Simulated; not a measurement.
# EuPtSi3 (I4mm): the volume at zero pressure, part 4 of 4

Where does the pressure of EuPtSi3 (I4mm) vanish?

DFT r²SCAN, scalar-relativistic, plane waves, PAW.

## 5. Next volume, run 4

Contents of input.yaml:

```yaml
crystal:
  lattice:
    - [-2.1419691095, 2.1419691095, 4.8842380304]
    - [2.1419691095, -2.1419691095, 4.8842380304]
    - [2.1419691095, 2.1419691095, -4.8842380304]
  atoms:
    - { symbol: Eu, position: [0.5766419968, 0.5766419968, 0.0], spin: 7.4 }
    - { symbol: Si, position: [0.8384345578, 0.3384345578, 0.5] }
    - { symbol: Si, position: [0.3384345578, 0.8384345578, 0.5] }
    - { symbol: Si, position: [0.9790359312, 0.9790359312, 0.0] }
    - { symbol: Pt, position: [0.2252499563, 0.2252499563, 0.0] }
basis:
  ecutwfc: 500
  ecutrho_ratio: 4
kpoints:
  mp_grid: { grid: [14, 14, 14] }
hamiltonian:
  xc: r2scan
scf:
  occupations: { method: gaussian, width: 0.05 }
output:
  forces: true
  stress: true
  eigenvalues: true
  populations: true
magnetization:
  spin_polarized: true
relax:
  f_tol: 0.01
  max_steps: 40
  cell: { stress_tol: 0.1, fix: [volume] }
```

Launch:

```sh
dft run input.yaml --threads 4 --pin off --max-ram 10240MiB --backend cpu --events-out ev --progress --plain --runs-dir out
```

What it wrote:

```text
Warning: where an SCF of this run starts from atoms to list the orders of its open shells, Eu (site 0, from 0) starts with 6.32 μB on its 4f shell and 0.68 μB on its 5d shell, in the place of the 7.40 μB that the deck gives it: its open shells can hold no more by Hund's first rule. To start from spheres of the given moment, type scf.initial_density.shell_occupations: []
Warning: RAYON_NUM_THREADS=4 ignored (pool sized by the plan → 4); use --threads N
Eu: projections on atomic orbitals take those of the free atom [Kr 4d10] 4f7 5s2 5p6 5d0 6s2, of charge +0.00 (hamiltonian.pseudopotentials.projection_atoms); the dataset's partial waves leave at most 1.0e-3 of an orbital's norm unspanned inside its sphere
Engine: dft, x86_64-unknown-linux-gnu
Pseudopotentials: kind: paw
Pseudopotential: Eu, paw, valence charge 17, recommended cutoff 500 eV (meta_gga), Eu.paw
Pseudopotential: Si, paw, valence charge 4, recommended cutoff 500 eV (meta_gga), Si.paw
Pseudopotential: Pt, paw, valence charge 18, recommended cutoff 500 eV (meta_gga), Pt.paw
Functional definition: r2SCAN
  parameter k0 = 0.174
  parameter k1 = 0.065
  parameter a1 = 4.9479
  exchange = r2scan_x(k0 = k0, k1 = k1, a1 = a1)
  correlation = r2scan_c
Crystal: 5 atoms, lattice volume = 89.636 Å³
Basis set: ecut = 500 eV, 2273 PW (Γ), exchange–correlation on 180×180×180 points (64 copies of the dense FFT grid, shifted against one another)
Bands: 33, of which v1, the nominal top of the filled ones, is band 24 counted from 1 (23 counted from 0)
Symmetry: 8 space group operations
Space group: I4mm (ITA 107), of the structure as read, at distance tolerance 4.5e-5 Å
Magnetic group: BNS 107.227 (UNI 887), of the structure as read, at distance tolerance 4.5e-5 Å
k-points: 244 of 2744 (time reversal used)
Non-local potential: Eu, projectors of the file, l = 0: 3, l = 1: 2, l = 2: 2, l = 3: 3
Non-local potential: Si, projectors of the file, l = 0: 2, l = 1: 2, l = 2: 2
Non-local potential: Pt, projectors of the file, l = 0: 3, l = 1: 2, l = 2: 2, l = 3: 1
PAW form: soft (Blöchl's): semilocal exchange-correlation on the pseudo side does not see the compensation charge
PAW frozen core: Eu, regenerated for the run's functional (the file was generated under x = pbe(κ = 0.804, μ = 0.2195149727645171), c = pbe(β = 0.06672455060314922))
PAW frozen core: Si, regenerated for the run's functional (the file was generated under x = pbe(κ = 0.804, μ = 0.2195149727645171), c = pbe(β = 0.06672455060314922))
PAW frozen core: Pt, regenerated for the run's functional (the file was generated under x = pbe(κ = 0.804, μ = 0.2195149727645171), c = pbe(β = 0.06672455060314922))
PAW one-centre angular grid: Eu, 2702 points (default); XC on 160 Gauss nodes
PAW one-centre angular grid: Si, 302 points (default); XC on 160 Gauss nodes
PAW one-centre angular grid: Pt, 590 points (default); XC on 160 Gauss nodes
Initial density: superposition of atomic densities (chi_scale 0.1, normalization cell)
Starting moments: Σ|m| = 7.4 μB on 1 of 5 sites
Initial wavefunctions: pseudopotential atomic-orbital guess
Functional: x = r2scan, c = r2scan; τ floored in thin density (d = 2e-4 eV/Å³)
SCF iter   1: F=—  HF=-23237.714714 eV  |F-HF|=—  |Δ(HF+E_count)|=         —  Δρ=4.21e-2 (↑4.21e-2 ↓3.49e-2)  dr2=5.14e0  dr2_τ=5.19e-2  dr2_m=3.48e-1  M=6.646 μB ∫|m|=6.906 μB  β_m=1.00  ethr=3.10e-3  ⟨swp⟩=6.9  Hψ=73920  notcnv=0
Mixer restart at iter 1: flushing history
preconditioner: auto → Kerker (q_TF=auto, 2.450 Å⁻¹)  [metal: Δε(μ)=0.004 eV  Ē_g=10.611 eV  σ=0.050 eV  W_gap=0.04  n_scr=30 (ndim 8)  ℏωp=23.9 eV  f_vac=0.000  D(μ)=3.58/eV (n_scr^D=32)]
spin=Collinear: Kerker preconditioning applied to the charge; magnetization (m = ρ↑ − ρ↓) channel mixes plain (no charge-response kernel on spin).
SCF iter   2: F=—  HF=-23237.616870 eV  |F-HF|=—  |Δ(HF+E_count)|=   9.78e-2  Δρ=1.75e-2 (↑1.72e-2 ↓1.75e-2)  dr2=1.11e0  dr2_τ=2.61e-2  dr2_m=1.61e-3  M=6.551 μB ∫|m|=6.887 μB  β_m=1.00  ethr=3.10e-3  ⟨swp⟩=2.3  Hψ=31580  notcnv=0  defer=657  κ⁻¹=1.0e0(r=1)
SCF iter   3: F=—  HF=-23237.725938 eV  |F-HF|=—  |Δ(HF+E_count)|=   1.09e-1  Δρ=9.21e-3 (↑9.21e-3 ↓9.16e-3)  dr2=2.30e-1  dr2_τ=2.16e-3  dr2_m=5.15e-4  M=6.552 μB ∫|m|=6.911 μB  β_m=1.00  ethr=2.36e-3  ⟨swp⟩=2.9  Hψ=28161  notcnv=0  defer=662  κ⁻¹=6.4e-2(r=2)
SCF iter   4: F=—  HF=-23237.855642 eV  |F-HF|=—  |Δ(HF+E_count)|=   1.30e-1  Δρ=6.76e-3 (↑6.76e-3 ↓6.03e-3)  dr2=1.16e-1  dr2_τ=7.81e-4  dr2_m=7.62e-4  M=6.591 μB ∫|m|=6.946 μB  β_m=1.00  ethr=4.89e-4  ⟨swp⟩=2.8  Hψ=27620  notcnv=0  defer=743  κ⁻¹=5.2e-3(r=3)
SCF iter   5: F=—  HF=-23237.998561 eV  |F-HF|=—  |Δ(HF+E_count)|=   1.43e-1  Δρ=3.86e-3 (↑3.86e-3 ↓3.05e-3)  dr2=4.36e-2  dr2_τ=4.40e-4  dr2_m=2.67e-4  M=6.662 μB ∫|m|=6.996 μB  β_m=1.00  ethr=2.46e-4  ⟨swp⟩=3.4  Hψ=33323  notcnv=0  defer=752  κ⁻¹=6.8e-4(r=4)
SCF iter   6: F=—  HF=-23238.059790 eV  |F-HF|=—  |Δ(HF+E_count)|=   6.12e-2  Δρ=2.11e-3 (↑2.11e-3 ↓2.00e-3)  dr2=2.02e-2  dr2_τ=1.27e-4  dr2_m=1.01e-4  M=6.702 μB ∫|m|=7.012 μB  β_m=1.00  ethr=9.28e-5  ⟨swp⟩=3.5  Hψ=33587  notcnv=0  defer=758  κ⁻¹=1.9e-4(r=5)
SCF iter   7: F=—  HF=-23238.083986 eV  |F-HF|=—  |Δ(HF+E_count)|=   2.42e-2  Δρ=9.66e-4 (↑9.66e-4 ↓7.01e-4)  dr2=3.83e-3  dr2_τ=2.03e-5  dr2_m=1.03e-4  M=6.740 μB ∫|m|=7.025 μB  β_m=1.00  ethr=4.30e-5  ⟨swp⟩=4.0  Hψ=36084  notcnv=0  defer=790  κ⁻¹=6.4e-5(r=6)
SCF iter   8: F=—  HF=-23238.083683 eV  |F-HF|=—  |Δ(HF+E_count)|=   3.03e-4  Δρ=6.33e-4 (↑6.30e-4 ↓6.33e-4)  dr2=1.18e-3  dr2_τ=1.44e-5  dr2_m=1.55e-6  M=6.752 μB ∫|m|=7.031 μB  β_m=1.00  ethr=8.15e-6  ⟨swp⟩=2.5  Hψ=30745  notcnv=0  defer=1141  κ⁻¹=4.0e-5(r=7)
SCF iter   9: F=—  HF=-23238.084117 eV  |F-HF|=—  |Δ(HF+E_count)|=   4.34e-4  Δρ=4.67e-4 (↑4.67e-4 ↓2.78e-4)  dr2=2.61e-4  dr2_τ=2.54e-6  dr2_m=2.27e-5  M=6.751 μB ∫|m|=7.031 μB  β_m=1.00  ethr=2.52e-6  ⟨swp⟩=2.2  Hψ=28499  notcnv=0  defer=1171  κ⁻¹=2.0e-5(r=8)
SCF iter  10: F=—  HF=-23238.084673 eV  |F-HF|=—  |Δ(HF+E_count)|=   5.56e-4  Δρ=2.61e-4 (↑2.61e-4 ↓1.21e-4)  dr2=9.61e-5  dr2_τ=5.75e-7  dr2_m=7.98e-6  M=6.746 μB ∫|m|=7.027 μB  β_m=1.00  ethr=5.56e-7  ⟨swp⟩=2.0  Hψ=29054  notcnv=0  defer=1176  κ⁻¹=9.3e-6(r=8)
SCF iter  11: F=—  HF=-23238.084782 eV  |F-HF|=—  |Δ(HF+E_count)|=   1.09e-4  Δρ=1.11e-4 (↑1.11e-4 ↓1.06e-4)  dr2=3.01e-5  dr2_τ=4.60e-7  dr2_m=8.81e-8  M=6.744 μB ∫|m|=7.025 μB  β_m=1.00  ethr=2.05e-7  ⟨swp⟩=2.0  Hψ=27645  notcnv=0  defer=1176  κ⁻¹=3.6e-5(r=8)
SCF iter  12: F=—  HF=-23238.084808 eV  |F-HF|=—  |Δ(HF+E_count)|=   2.65e-5  Δρ=4.52e-5 (↑4.48e-5 ↓4.52e-5)  dr2=6.60e-6  dr2_τ=8.28e-8  dr2_m=1.78e-7  M=6.744 μB ∫|m|=7.025 μB  β_m=1.00  ethr=6.41e-8  ⟨swp⟩=2.0  Hψ=26738  notcnv=0  defer=1175  κ⁻¹=1.6e-5(r=8)
SCF iter  13: F=—  HF=-23238.084816 eV  |F-HF|=—  |Δ(HF+E_count)|=   7.29e-6  Δρ=3.25e-5 (↑3.25e-5 ↓2.41e-5)  dr2=2.91e-6  dr2_τ=1.31e-8  dr2_m=1.89e-7  M=6.744 μB ∫|m|=7.024 μB  β_m=1.00  ethr=1.40e-8  ⟨swp⟩=2.0  Hψ=25361  notcnv=0  defer=1175  κ⁻¹=1.1e-5(r=8)
SCF iter  14: F=—  HF=-23238.084817 eV  |F-HF|=—  |Δ(HF+E_count)|=   1.66e-6  Δρ=3.36e-5 (↑3.36e-5 ↓1.50e-5)  dr2=1.62e-6  dr2_τ=4.92e-9  dr2_m=1.46e-7  M=6.743 μB ∫|m|=7.024 μB  β_m=1.00  ethr=6.18e-9  ⟨swp⟩=2.1  Hψ=25759  notcnv=0  defer=1174  κ⁻¹=1.1e-5(r=8)
SCF iter  15: F=—  HF=-23238.084818 eV  |F-HF|=—  |Δ(HF+E_count)|=   9.20e-7  Δρ=1.01e-5 (↑1.01e-5 ↓5.80e-6)  dr2=1.29e-7  dr2_τ=1.37e-9  dr2_m=1.43e-8  M=6.744 μB ∫|m|=7.024 μB  β_m=1.00  ethr=3.46e-9  ⟨swp⟩=2.0  Hψ=27704  notcnv=0  defer=1174  κ⁻¹=1.5e-5(r=8)
SCF iter  16: F=—  HF=-23238.084818 eV  |F-HF|=—  |Δ(HF+E_count)|=   1.07e-8  Δρ=5.01e-6 (↑5.01e-6 ↓4.16e-6)  dr2=4.13e-8  dr2_τ=8.07e-10  dr2_m=1.98e-9  M=6.743 μB ∫|m|=7.024 μB  β_m=1.00  ethr=2.74e-10  ⟨swp⟩=2.0  Hψ=25719  notcnv=0  defer=1174  κ⁻¹=6.0e-6(r=8)
SCF iter  17: F=—  HF=-23238.084818 eV  |F-HF|=—  |Δ(HF+E_count)|=   4.72e-8  Δρ=4.66e-6 (↑4.66e-6 ↓1.39e-6)  dr2=2.16e-8  dr2_τ=1.14e-10  dr2_m=4.37e-9  M=6.744 μB ∫|m|=7.024 μB  β_m=1.00  ethr=8.78e-11  ⟨swp⟩=2.1  Hψ=25733  notcnv=0  defer=1174  κ⁻¹=1.1e-5(r=8)
SCF iter  18: F=—  HF=-23238.084818 eV  |F-HF|=—  |Δ(HF+E_count)|=   3.30e-8  Δρ=1.12e-5 (↑1.12e-5 ↓9.91e-7)  dr2=1.25e-7  dr2_τ=7.32e-11  dr2_m=2.52e-8  M=6.743 μB ∫|m|=7.024 μB  β_m=1.00  ethr=4.60e-11  ⟨swp⟩=2.0  Hψ=25624  notcnv=0  defer=1174  κ⁻¹=1.0e-5(r=8)
SCF iter  19: F=-23238.084818 eV  HF=-23238.084818 eV  |F-HF|=7.60e-10  |Δ(HF+E_count)|=   1.03e-8  Δρ=1.28e-6 (↑1.28e-6 ↓5.52e-7)  dr2=2.13e-9  dr2_τ=1.05e-11  dr2_m=3.10e-10  M=6.744 μB ∫|m|=7.024 μB  ethr=4.60e-11  ⟨swp⟩=10.1  Hψ=69584  notcnv=0
SCF 1 converged in 19 iterations: F = -23238.084818 eV  dr2 = 2.13e-9
relax step   1: F+E_penalty+E_count = -23238.08481834 eV  Δ(F+E_penalty+E_count) = +0.000e0 eV  max|allowed force component| = 1.907e-2 eV/Å  Δτ_max = 0.0000 Å  P = +0.013 GPa  Ω = 89.636 Å³  fix = [volume]  reactions: volume +0.013 GPa  (19 SCF iters, dr2 threshold 1.00e-7 eV, accepted)
[... 16 lines left out ...]
relax step   2: F+E_penalty+E_count = -23238.08484043 eV  Δ(F+E_penalty+E_count) = -2.209e-5 eV  max|allowed force component| = 9.648e-3 eV/Å  Δτ_max = 0.0020 Å  P = -0.003 GPa  Ω = 89.636 Å³  energy of the carried Pulay correction = -1.229e-17 eV  fix = [volume]  reactions: volume -0.003 GPa  (9 SCF iters, dr2 threshold 2.27e-8 eV, accepted)
[... 14 lines left out ...]
relax step   3: F+E_penalty+E_count = -23238.08484165 eV  Δ(F+E_penalty+E_count) = -1.216e-6 eV  max|allowed force component| = 9.650e-3 eV/Å  Δτ_max = 0.0000 Å  P = -0.003 GPa  Ω = 89.636 Å³  fix = [volume]  reactions: volume -0.003 GPa  stress off target by 1.26e-2 GPa on what of the cell is left free  SCF on the basis re-selected at this cell (its energy is not comparable with the rows above)  (8 SCF iters)
basis re-selected at this cell: Δ(F+E_penalty+E_count) = -1.216e-6 eV, ΔP = -0.000 GPa vs the last step (what re-selecting the basis moved, of the pressure what is left beyond the Pulay correction that the steps carried, after the strain that the cell walked since its last selection, with what the two solves' SCF thresholds leave and, on support functions, any second-order correction that the steps lacked; it is no measure of the basis error at this ecutwfc). This SCF's stress stands 1.26e-2 GPa from its target on what of the cell is left free (relax.cell.stress_tol is 1.00e-1 GPa) and its largest allowed force component is 9.65e-3 eV/Å (relax.f_tol is 1.00e-2 eV/Å): within both
SCF converged after 8 iterations
Stability not checked: this state was not tested for a lower state beside it, because the mixer in use, unlike msr1, does not test its closes by its own steps (another_mixer; see scf.mixing.algorithm and scf.lower_state_search)
Magnetization: 6.7434 μB (26.8717 up, 20.1283 down)
Absolute magnetization: 7.0246 μB (∫|ρ↑−ρ↓|, with the PAW one-centre terms)
Spin contamination: 0.1428 ħ² per cell (⟨S²⟩ above its minimum at these occupations)
Per-site moments (μB) at R_I (Å): [(6.720963537012111, 1.3035849129688812), (-0.023429262189887314, 0.9946497444263607), (-0.02342926218988712, 0.9946497444263607), (-0.01928796499014902, 0.9919469090965659), (-0.018640702495880394, 0.9919469090965659)]
Free energy (F): -23238.084842 eV
Harris-Foulkes:  -23238.084842 eV  (|F-HF|=1.46e-10)
Internal energy: -23238.082236 eV  (E = F + TS)
E sigma→0 (E₀):  -23238.083539 eV
Entropy (-TS):   -0.002605 eV (-0.521 meV/atom)
Fermi energy:    13.434752 eV
--- Per-component energies (eV) ---
  E_band       = -230.919681
  E_kinetic    = 1119.867093
  E_local      = -4513.756489  (includes V_loc(G=0)·N_el)
  E_nonlocal   = 736.368807
  E_hartree    = 1813.557950
  E_xc         = -582.415700
  E_vxc        = -723.340112  (∫ρ·V_xc dr)
  E_paw        = -17440.280594  (= ΣΔE_a)
  E_vpaw       = -518.925103  (= ΣTr[D̂ρ^β])
  E_aug_tail   = 0.000166  (compensation charges beyond the density's cutoff)
  E_vtau       = 41.750741  (kinetic-family band-sum trace: ∫τ·v_τ [+ j·A + Jᵃ·Aᵃ] dr)
  E_ewald      = -4371.243419
  E_core_change = -0.180050  (= ΣΔE_core)
  E_smearing   = -0.002605  (= −TS)
  E_closure    = 0.000000  (closes the sum)
  Σ components = -23238.084842   (vs F -23238.084842, Δ=0.00e0)
--- Forces (eV/Å), atoms counted from 1 ---
  atom   1  Eu     0.00000000     0.00000000     0.00964970
  atom   2  Si    -0.00000000    -0.00000000    -0.00313698
  atom   3  Si     0.00000000     0.00000000    -0.00313698
  atom   4  Si    -0.00000000     0.00000000     0.00245570
  atom   5  Pt     0.00000000     0.00000000    -0.00583221
  max |Σ_I F_I| component: 7.63e-7 eV/Å
--- Stress (GPa, compression-positive) ---
       -0.009446       0.000000      -0.000000
        0.000000      -0.009446      -0.000000
       -0.000000      -0.000000       0.009483
  P = ⅓ Tr σ = -0.0031 GPa (-0.031 kbar)
--- Band table (eV; the first three rows and the last of 488) ---
  k-point 0 ↑: bands = ["-88.1056", "-41.7197", "-41.7197", "-41.7169", "-29.1675", "-7.4233", "-7.2935", "-7.2935", "0.5659", "6.0209", "6.0822", "7.2595", "7.2595", "8.7015", "8.9867", "9.7407", "9.9364", "10.8990", "10.8990", "12.6799", "12.6799", "12.9606", "12.9606", "13.0293", "13.0760", "13.1141", "13.9193", "13.9607", "13.9607", "15.0164", "16.7331", "17.7349", "17.7349"]
[... 3 lines left out ...]
--- Relaxed structure (2 steps of the walk, 2 accepted, 1 SCFs on fresh bases) ---
  F+E_penalty+E_count = -23238.08484165 eV   max|allowed force component| = 9.650e-3 eV/Å   (the final SCF, on the basis selected at the relaxed cell)
  cell:  # Å, volume = 89.6362 Å³
    - [-2.1420317692692223, 2.1420317692692223, 4.883952282302417]
    - [2.1420317692692223, -2.1420317692692223, 4.883952282302417]
    - [2.1420317692692223, 2.1420317692692223, -4.883952282302417]
  atoms:
    - { symbol: Eu, position: [0.5764334533799893, 0.5764334533799893, -1.0412958694650919e-19] }
    - { symbol: Si, position: [0.8385637099847116, 0.3385637099847116, 0.5] }
    - { symbol: Si, position: [0.3385637099847116, 0.8385637099847116, 0.5] }
    - { symbol: Si, position: [0.9790251438203971, 0.9790251438203971, -2.4716612970045918e-20] }
    - { symbol: Pt, position: [0.2252109827301902, 0.2252109827301902, -2.1852751755035545e-20] }
--- Löwdin populations: 5 sites ---
  site symbol       q [e]    m [muB]
     0     Eu     17.1332     6.8983
     1     Si      3.9638    -0.0457
     2     Si      3.9638    -0.0457
     3     Si      4.0264    -0.0421
     4     Pt     17.5634    -0.0198
  spilling = 0.007433 (of n_electrons = 47.000000)
```

Wall time 21 min (4 threads of AMD EPYC (Zen 3), shared host); peak memory 1.8 GiB.

How the relaxation went:

| step | energy from step 1 (meV/atom) | largest force component (eV/Å) | pressure (GPa) | volume (Å³/atom) |
| --- | --- | --- | --- | --- |
| 1 | 0.0 | 0.019 | 0.01 | 17.927 |
| 2 | 0.0 | 0.010 | 0.00 | 17.927 |
| 3 | 0.0 | 0.010 | 0.00 | 17.927 |

Step 1 is the start. Step 3 repeats the geometry before it on a plane-wave basis chosen anew for the final cell, which leaves the energy as it was.

Result: volume 17.927 Å³/atom, pressure 0.00 GPa, metallic, moments in the atoms' spheres Eu 6.72 μB.

## 6. The runs together

| run | functional | volume (Å³/atom) | pressure (GPa) | energy from the first of its functional (meV/atom) | k mesh |
| --- | --- | --- | --- | --- | --- |
| 1 | PBE | 18.122 | 0.03 | 0.0 | 6×6×6 |
| 2 | r2SCAN | 18.122 | -1.19 | 0.0 | 14×14×14 |
| 3 | r2SCAN | 17.977 | -0.31 | -0.7 | 14×14×14 |
| 4 | r2SCAN | 17.927 | 0.00 | -0.7 | 14×14×14 |

The functional changes along the chain: a cheaper one finds the volume first.

## 7. What came out

The summary covers parts 1 to 4. Changes of volume or cell count from the first structure of part 1.

| quantity | value |
| --- | --- |
| volume | 17.927 Å³/atom |
| pressure | 0.00 GPa |
| conventional cell | a = 4.284 Å, b = 4.284 Å, c = 9.768 Å, α = 90.00°, β = 90.00°, γ = 90.00° |
| gap on the mesh | none (metal) |
| moments in the spheres | Eu 6.72 μB |

In words: The volume went from 17.97 to 17.93 Å³/atom (-0.3 %), where 0.00 GPa is left. Only the order of the starting moments is followed; others weren't tried in this session. Spin–orbit coupling is left out, though the cell holds Pt; in elements this heavy it can shift levels and gaps by tenths of an eV. No U acts on the 4f shell, so its levels can lie too near the Fermi level.
